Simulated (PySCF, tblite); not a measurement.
**C₄H₁₃B₂NO₂: geometry, infrared bands and NMR shifts**

What infrared bands and NMR shifts should C₄H₁₃B₂NO₂ (`BOB(NC)OC(C)C`) show?

Programs: tblite 0.8.0 and PySCF 2.14.0, with density-fitted response routines of our own. Each step states its level of theory. These are calculated values for one molecule in the gas phase, unless marked as measured. Atoms are numbered from 0 throughout.

## (1) The starting structure

22 atoms, charge 0, multiplicity 1; geometry from: force field or distance geometry start.

Bonds of the start (Å): B0–O1 1.46, O1–B2 1.47, B2–N3 1.53, N3–C4 1.43, B2–O5 1.45, O5–C6 1.39, C6–C7 1.51, C6–C8 1.53, B0–H9 1.20, B0–H10 1.18, N3–H11 1.06, C4–H12 1.09, C4–H13 1.11, C4–H14 1.12, C6–H15 1.11, C7–H16 1.10, C7–H17 1.12, C7–H18 1.12, C8–H19 1.11, C8–H20 1.10, C8–H21 1.10.

## (2) Geometry optimisation with GFN2-xTB

What the job is given:

```
{"job": {"kind": "relax", "xc": "GFN2-xTB", "basis": "xTB"}, "charge": 0, "multiplicity": 1}
B     -1.579300    -2.261800    -0.584800
O     -0.536400    -1.313300    -0.964500
B     -0.798300     0.019400    -0.397900
N     -2.163400     0.152700     0.271700
C     -2.891300     1.335400    -0.059200
O      0.360800     0.766400     0.063300
C      1.547000     0.058400    -0.092700
C      2.549600     0.737200    -0.999600
C      2.216600    -0.253100     1.242000
H     -2.674400    -2.215600    -1.079600
H     -1.548800    -2.735300     0.499600
H     -2.087300     0.000000     1.316000
H     -3.738200     1.205800    -0.738600
H     -2.237300     2.114800    -0.515100
H     -3.316000     1.773700     0.874600
H      1.306800    -0.932700    -0.530100
H      2.745800     1.783800    -0.714200
H      2.140100     0.665100    -2.034700
H      3.470100     0.101000    -0.958400
H      3.246800    -0.601200     1.006900
H      2.277400     0.684200     1.818500
H      1.699100    -1.065600     1.774400
```

Run with:

```console
$ OMP_NUM_THREADS=1 python probes_run.py task.json out
```

One launch serves the whole session: the jobs run in the order shown.

Standard output:

```text
step      E/eV     max force
  0    -783.02250    3.315
  1    -783.63544    2.148
  2    -783.99673    1.298
  3    -784.09764    0.972
  4    -784.21323    0.644
  5    -784.24958    0.533
  6    -784.32023    0.464
  7    -784.34512    0.516
  8    -784.38632    0.522
  9    -784.42925    0.660
 10    -784.50645    1.039
 11    -784.59903    1.100
 12    -784.69863    0.775
 13    -784.79636    0.675
 14    -784.85868    0.671
 15    -784.91020    0.945
 16    -784.94462    0.833
 17    -784.99301    0.578
 18    -785.02310    0.439
 19    -785.04592    0.305
 20    -785.07287    0.452
 21    -785.09466    0.456
 22    -785.10951    0.252
 23    -785.11859    0.213
 24    -785.12838    0.403
 25    -785.14210    0.356
 26    -785.15817    0.420
 27    -785.17387    0.344
 28    -785.19051    0.272
 29    -785.20716    0.389
 30    -785.22326    0.340
 31    -785.23673    0.279
 32    -785.24774    0.246
 33    -785.25884    0.347
 34    -785.27338    0.423
 35    -785.28971    0.354
 36    -785.30518    0.419
 37    -785.31819    0.240
 38    -785.33141    0.287
 39    -785.35072    0.468
 40    -785.38249    0.615
 41    -785.41739    0.529
 42    -785.44851    0.656
 43    -785.47746    0.474
 44    -785.51364    0.436
 45    -785.54186    0.405
 46    -785.57360    0.565
 47    -785.59227    0.279
 48    -785.60713    0.289
 49    -785.62066    0.245
 50    -785.63418    0.264
 51    -785.64390    0.288
 52    -785.65301    0.212
 53    -785.66076    0.183
 54    -785.66767    0.200
 55    -785.67348    0.185
 56    -785.67875    0.166
 57    -785.68426    0.187
 58    -785.69081    0.162
 59    -785.69756    0.169
 60    -785.70368    0.171
 61    -785.70880    0.155
 62    -785.71315    0.169
 63    -785.71690    0.166
 64    -785.72086    0.145
 65    -785.72553    0.175
 66    -785.73009    0.120
 67    -785.73300    0.167
 68    -785.73538    0.103
 69    -785.73792    0.119
 70    -785.74112    0.120
 71    -785.74363    0.091
 72    -785.74502    0.075
 73    -785.74601    0.073
 74    -785.74705    0.082
 75    -785.74807    0.078
 76    -785.74881    0.069
 77    -785.74923    0.064
 78    -785.74949    0.048
 79    -785.74973    0.032
 80    -785.75001    0.039
 81    -785.75033    0.032
 82    -785.75059    0.033
 83    -785.75089    0.038
 84    -785.75126    0.037
 85    -785.75178    0.048
 86    -785.75239    0.057
 87    -785.75301    0.051
 88    -785.75362    0.059
 89    -785.75434    0.068
 90    -785.75532    0.075
 91    -785.75644    0.072
 92    -785.75728    0.063
 93    -785.75778    0.051
 94    -785.75813    0.041
 95    -785.75849    0.054
 96    -785.75884    0.044
 97    -785.75906    0.038
 98    -785.75919    0.031
 99    -785.75929    0.022
100    -785.75937    0.016
101    -785.75943    0.014
102    -785.75948    0.014
103    -785.75953    0.017
104    -785.75958    0.014
105    -785.75963    0.014
106    -785.75968    0.014
107    -785.75974    0.017
108    -785.75982    0.019
109    -785.75990    0.022
110    -785.75999    0.022
111    -785.76010    0.024
112    -785.76021    0.026
113    -785.76032    0.022
114    -785.76042    0.019
115    -785.76048    0.016
116    -785.76052    0.012
117    -785.76055    0.010
```

Step by step: (not every step is listed)

```tsv
step	energy from step 0 (eV)	largest force (eV/Å)
0	0.0000	3.3145
1	-0.6129	2.1477
2	-0.9742	1.2976
3	-1.0751	0.9722
4	-1.1907	0.6437
5	-1.2271	0.5326
6	-1.2977	0.4639
7	-1.3226	0.5160
8	-1.3638	0.5220
18	-2.0006	0.4391
28	-2.1680	0.2721
38	-2.3089	0.2875
48	-2.5846	0.2892
58	-2.6683	0.1616
68	-2.7129	0.1029
78	-2.7270	0.0478
88	-2.7311	0.0589
98	-2.7367	0.0306
108	-2.7373	0.0189
112	-2.7377	0.0256
113	-2.7378	0.0217
114	-2.7379	0.0191
115	-2.7380	0.0156
116	-2.7380	0.0124
117	-2.7380	0.0099
```

Close pairs (by a distance rule), those that changed most:

```tsv
bond	before (Å)	after (Å)	change (Å)
B0–O1	1.460	1.305	-0.155
B2–N3	1.526	1.408	-0.118
O1–B2	1.472	1.360	-0.111
B2–O5	1.454	1.367	-0.087
N3–H11	1.058	1.007	-0.051
C7–H18	1.120	1.086	-0.033
C7–H17	1.115	1.087	-0.029
C4–H13	1.115	1.086	-0.028
```

The end geometry stands in the next job.

## (3) Harmonic vibrations with GFN2-xTB

What the job is given:

```
{"job": {"kind": "ir", "xc": "GFN2-xTB", "basis": "xTB"}, "charge": 0, "multiplicity": 1}
B     -1.050331    -2.766082    -0.214081
O     -1.056359    -1.549912     0.258589
B     -1.062621    -0.202634     0.072078
N     -2.272159     0.507843     0.194604
C     -2.433283     1.941238     0.109910
O      0.079366     0.508480    -0.171405
C      1.351880    -0.104484    -0.285174
C      2.228027     0.803043    -1.145398
C      1.959324    -0.316785     1.101527
H     -1.181944    -2.983356    -1.372964
H     -0.913596    -3.658603     0.547972
H     -3.128431     0.006510     0.365718
H     -3.096345     2.213130    -0.716575
H     -1.454225     2.379841    -0.061590
H     -2.849097     2.344923     1.037759
H      1.244432    -1.083288    -0.777939
H      2.348350     1.767304    -0.658700
H      1.760318     0.960646    -2.113566
H      3.205498     0.351916    -1.290838
H      2.946599    -0.762745     1.014799
H      2.042546     0.637432     1.616433
H      1.321639    -0.975030     1.686424
```

Standard output:

```text
mode    cm-1     km/mol
  1      30.9      0.05
  2      65.9      0.69
  3      76.2      1.85
  4      92.1      0.95
  5     116.5      1.59
  6     128.4      2.04
  7     164.0      1.85
  8     177.5      0.01
  9     196.8      1.47
 10     218.2      0.95
 11     267.6      1.18
 12     326.4      0.85
 13     389.3      1.17
 14     437.0      4.54
 15     468.7      1.26
 16     518.5     28.79
 17     521.3     18.32
 18     540.2    137.02
 19     718.6      0.34
 20     887.6      2.93
 21     895.8    128.63
 22     937.2      0.34
 23     964.7     57.08
 24     969.5     14.79
 25     973.2     37.39
 26    1063.2     74.25
 27    1075.9     31.14
 28    1115.9      0.94
 29    1145.4     21.92
 30    1156.8    127.99
 31    1163.8     79.86
 32    1177.8    177.88
 33    1239.2     38.37
 34    1281.8    349.51
 35    1320.1     14.74
 36    1326.7      4.21
 37    1389.8     10.77
 38    1401.7     22.61
 39    1401.9     21.36
 40    1433.7    141.03
 41    1472.3    666.74
 42    1474.6     23.30
 43    1480.4      5.28
 44    1483.8      1.04
 45    1488.3      1.55
 46    1498.1     82.92
 47    1499.4     35.01
 48    2475.1    234.94
 49    2525.5    221.49
 50    2851.8     65.90
 51    2926.8     55.40
 52    2950.8     75.79
 53    3037.5      9.20
 54    3039.7     14.26
 55    3043.4     13.27
 56    3045.9     42.38
 57    3047.1     53.82
 58    3049.2     32.44
 59    3052.7      9.63
 60    3481.7      4.52
```

Which atoms move in the most intense modes:

```tsv
cm⁻¹	km/mol	atoms
540	137.0	B2 66 %, O5 12 %
896	128.6	H9 36 %, H10 35 %, B0 26 %
1178	177.9	C6 27 %
1282	349.5	H11 40 %, B2 37 %
1434	141.0	N3 31 %, B2 16 %, H14 10 %, H12 10 %
1472	666.7	O1 40 %, B0 30 %, B2 11 %
2475	234.9	H9 92 %
2526	221.5	H10 93 %
```

## (4) Shielding tensors: PBE0/pcSseg-1

The job, as its differences from that of step 3:

```diff
@@ -1,2 +1,2 @@
-{"job": {"kind": "ir", "xc": "GFN2-xTB", "basis": "xTB"}, "charge": 0, "multiplicity": 1}
+{"job": {"kind": "nmr", "xc": "PBE0", "basis": "pcSseg-1"}, "charge": 0, "multiplicity": 1}
 B     -1.050331    -2.766082    -0.214081
```

Method: GIAO PBE0/pcSseg-1 NMR shielding, non-relativistic, gas phase.

Standard output:

```text
coarse grid: 17816 points
cycle   1  E = -414.5635990246  dE =  1.060e+00  |g| = 8.688e-01  |ddm| = 3.864e+00
cycle   2  E = -414.4132842413  dE =  1.503e-01  |g| = 1.258e+00  |ddm| = 1.531e+00
cycle   3  E = -414.7049004183  dE = -2.916e-01  |g| = 1.323e-01  |ddm| = 1.030e+00
cycle   4  E = -414.7081065230  dE = -3.206e-03  |g| = 4.725e-02  |ddm| = 1.079e-01
cycle   5  E = -414.7085541500  dE = -4.476e-04  |g| = 1.277e-02  |ddm| = 3.545e-02
cycle   6  E = -414.7085866543  dE = -3.250e-05  |g| = 3.762e-03  |ddm| = 1.055e-02
cycle   7  E = -414.7085895521  dE = -2.898e-06  |g| = 6.233e-04  |ddm| = 2.657e-03
final grid: 170496 points
cycle   8  E = -414.7791376420  dE = -6.597e-05  |g| = 1.337e-02  |ddm| = 3.290e-02
cycle   9  E = -414.7791043340  dE =  3.331e-05  |g| = 1.909e-02  |ddm| = 1.923e-02
cycle  10  E = -414.7791738969  dE = -6.956e-05  |g| = 1.788e-03  |ddm| = 1.169e-02
cycle  11  E = -414.7791746029  dE = -7.060e-07  |g| = 2.905e-04  |ddm| = 1.659e-03
cycle  12  E = -414.7791746203  dE = -1.743e-08  |g| = 8.537e-05  |ddm| = 2.919e-04
cycle  13  E = -414.7791746220  dE = -1.702e-09  |g| = 2.483e-05  |ddm| = 9.420e-05
cycle  14  E = -414.7791746222  dE = -1.269e-10  |g| = 6.748e-06  |ddm| = 1.932e-05
converged SCF energy = -414.7791746222

GIAO shielding tensors (ppm)
atom      isotropic    diamagn.    paramagn.     s11        s22        s33       span
  0 B       57.214     195.232    -138.019     11.793     51.590    108.258     96.466
  1 O       91.484     397.771    -306.287    -57.356     47.494    284.315    341.672
  2 B       82.627     199.910    -117.283     60.582     91.414     95.886     35.303
  3 N      203.557     322.886    -119.328    166.233    201.975    242.464     76.231
  4 C      156.811     244.016     -87.206    132.969    151.582    185.880     52.911
  5 O      216.901     399.811    -182.911    150.473    215.456    284.774    134.300
  6 C      117.595     242.086    -124.490     88.453    108.396    155.937     67.484
  7 C      160.527     247.119     -86.592    142.637    152.542    186.402     43.764
  8 C      160.563     249.851     -89.288    142.155    152.810    186.724     44.569
  9 H       26.286      31.592      -5.306     25.349     25.633     27.877      2.528
 10 H       26.349      30.822      -4.473     25.576     25.868     27.604      2.029
 11 H       29.945      32.637      -2.692     21.478     30.093     38.264     16.786
 12 H       29.025      27.770       1.255     23.908     26.860     36.307     12.399
 13 H       28.271      31.173      -2.902     23.131     29.979     31.702      8.571
 14 H       29.007      27.951       1.055     24.005     26.797     36.219     12.214
 15 H       27.577      33.614      -6.037     23.973     28.494     30.265      6.292
 16 H       30.325      30.227       0.098     27.506     28.685     34.785      7.279
 17 H       30.180      30.346      -0.165     26.132     28.104     36.305     10.173
 18 H       30.716      29.205       1.511     26.572     28.308     37.267     10.695
 19 H       30.807      30.201       0.605     26.624     28.238     37.558     10.934
 20 H       30.608      31.323      -0.715     28.012     28.660     35.152      7.140
 21 H       30.123      32.105      -1.982     25.447     29.942     34.980      9.532
```

Run time: 55 s. Hardware: 1 thread of Arm Neoverse V2, shared host; peak memory 1.1 GiB.

Shifts follow as δ = σ(reference) − σ, with reference shieldings (ppm) from runs at the same level and on the same kind of geometry: ¹H TMS 31.72, ¹³C TMS 186.9, ¹⁵N NH3 267.7, ¹⁷O H2O 336.1, ¹¹B BF3·OEt2 100.1. The references are single molecules in the gas phase, so shifts against H2O, NH3, PH3, H3PO4 or CFCl3 are not on the usual liquid scales and can be off by tens of ppm. Atoms listed in one row are averaged.

```tsv
atoms	environment	σ (ppm)	δ (ppm)	δ scaled to CDCl3
C6	sp3 CH bonded to O	117.6	69.3	65.8
C4	methyl carbon bonded to N	156.8	30.1	27.5
C7, C8	methyl carbon	160.5	26.4	23.8
H9, H10	hydrogen on a boron bonded to O	26.32	5.40	–
H15	hydrogen on an sp3 CH bonded to O	27.58	4.14	4.01
H12, H13, H14	hydrogen on a methyl carbon bonded to N	28.77	2.95	2.89
H11	hydrogen on a nitrogen bonded to C, B	29.95	1.77	–
H16, H17, H18, H19, H20, H21	hydrogen on a methyl carbon	30.46	1.26	1.29
B0	boron bonded to O, 2 H	57.2	42.9	–
B2	boron bonded to N, 2 O	82.6	17.4	–
O1	oxygen bonded to 2 B	91.5	244.6	–
O5	oxygen bonded to C, B	216.9	119.2	–
N3	nitrogen bonded to C, B, H	203.6	64.2	–
```

The scaled column applies a straight-line fit of computed shieldings to shifts measured in CDCl3 (root-mean-square error 0.16 ppm for H, 1.9 ppm for C).

The run also stored atomic charges by several schemes (e):

```tsv
atoms	Mulliken	IAO	Hirshfeld	ESP fit
B0	0.26	0.16	0.17	0.43
O1	-0.45	-0.39	-0.19	-0.41
B2	0.68	0.51	0.26	0.49
N3	-0.55	-0.44	-0.20	-0.53
C4	-0.09	-0.30	-0.07	-0.14
O5	-0.52	-0.43	-0.17	-0.36
C6	-0.07	0.12	0.06	0.52
C7, C8	-0.22	-0.43	-0.13	-0.59
```

Mayer bond orders: B0–O1 1.26, O1–B2 0.93, B2–N3 1.22, N3–C4 0.96, B2–O5 1.10, O5–C6 0.85, C6–C7 1.04, C6–C8 1.04.

The fields below are evaluated on a grid from the run's orbitals.

Frontier orbitals at PBE0/pcSseg-1, with the share of their density that lies nearest to each atom:

```tsv
orbital	energy (eV)	lies on
HOMO	-6.86	N3 53 %; O5 9 %; H11, H12, H14 about 6 % each
LUMO	-0.31	B0 43 %; H9, H10 about 16 % each; O1 13 %
```

ELF in a plane through or near 9 of the atoms.

Ten even steps from ' ' (0.00) to '@' (1.00):
```
                                                        
                                                        
                                                        
                                                        
                  ..                                    
              ==@@@@@@==        ==%%%%==                
              **@@@@@@==        ##@@@@@@--::..          
              ::**%%++    ==++....@@@@##::**==..        
            ..  ..--==::==%%%%**    ==++::++--..        
                ::**--::##****##::**++..**..            
            ......++**==--==**..##**##--@@@@++          
                  ..--::  ..++%%**::..==@@@@@@::        
                        ..**%%--++##::    --            
                        ..==##%%%%##==                  
                      ..++##**----::                    
                      **@@@@@@@@%%::                    
                      **@@@@@@@@@@--                    
                        --##%%**::                      
                                                        
                                                        
```
The map spans 12.1 Å across and 12.8 Å up, centred on the molecule. Atoms in the plane (x, y in Å): O1 (0.7, -1.7), B2 (1.0, -0.4), N3 (2.3, 0.0), C4 (2.8, 1.4), O5 (0.0, 0.5), C6 (-1.4, 0.2), H10 (0.2, -3.8), H11 (3.1, -0.6), H13 (1.9, 2.0).

On the surface of density 0.002 e/bohr³ the electrostatic potential runs from -0.98 V near O5 to 1.33 V near H11.

## (5) Outcome

| quantity | value |
| --- | --- |
| strongest single infrared mode (GFN2-xTB) | 1472 cm⁻¹, 667 km/mol |
| zero-point energy (GFN2-xTB) | 112.5 kcal/mol |
| ¹³C shifts against TMS (PBE0/pcSseg-1, means over atoms taken as alike) | 69.3, 30.1, 26.4 ppm |
| ¹H shifts against TMS (PBE0/pcSseg-1, means over atoms taken as alike) | 5.40, 4.14, 2.95, 1.77, 1.26 ppm |
| ¹¹B shifts against BF3·OEt2 (PBE0/pcSseg-1) | 42.9, 17.4 ppm |
| ¹⁷O shifts against H2O (PBE0/pcSseg-1) | 244.6, 119.2 ppm |
| ¹⁵N shifts against NH3 (PBE0/pcSseg-1) | 64.2 ppm |
| surface potential, least and greatest | -0.98 V and 1.33 V |

In words: Relaxing lowered the energy by 2.738 eV in 117 steps; the close pair that moved most is B0–O1, from 1.460 to 1.305 Å. All 60 modes are real, so the xTB geometry is a minimum. GFN2-xTB is a fitted tight-binding method: band positions and strengths are rough. Its intensities can rank the bands wrongly. At PBE0/pcSseg-1: The widest tensor belongs to O1: span 342 ppm, with a paramagnetic part of -306 ppm. At PBE0/pcSseg-1, counted by nearest atom on the grid, the HOMO lies on N3 53 %; O5 9 %, the LUMO on B0 43 %; H9, H10 about 16 % each.
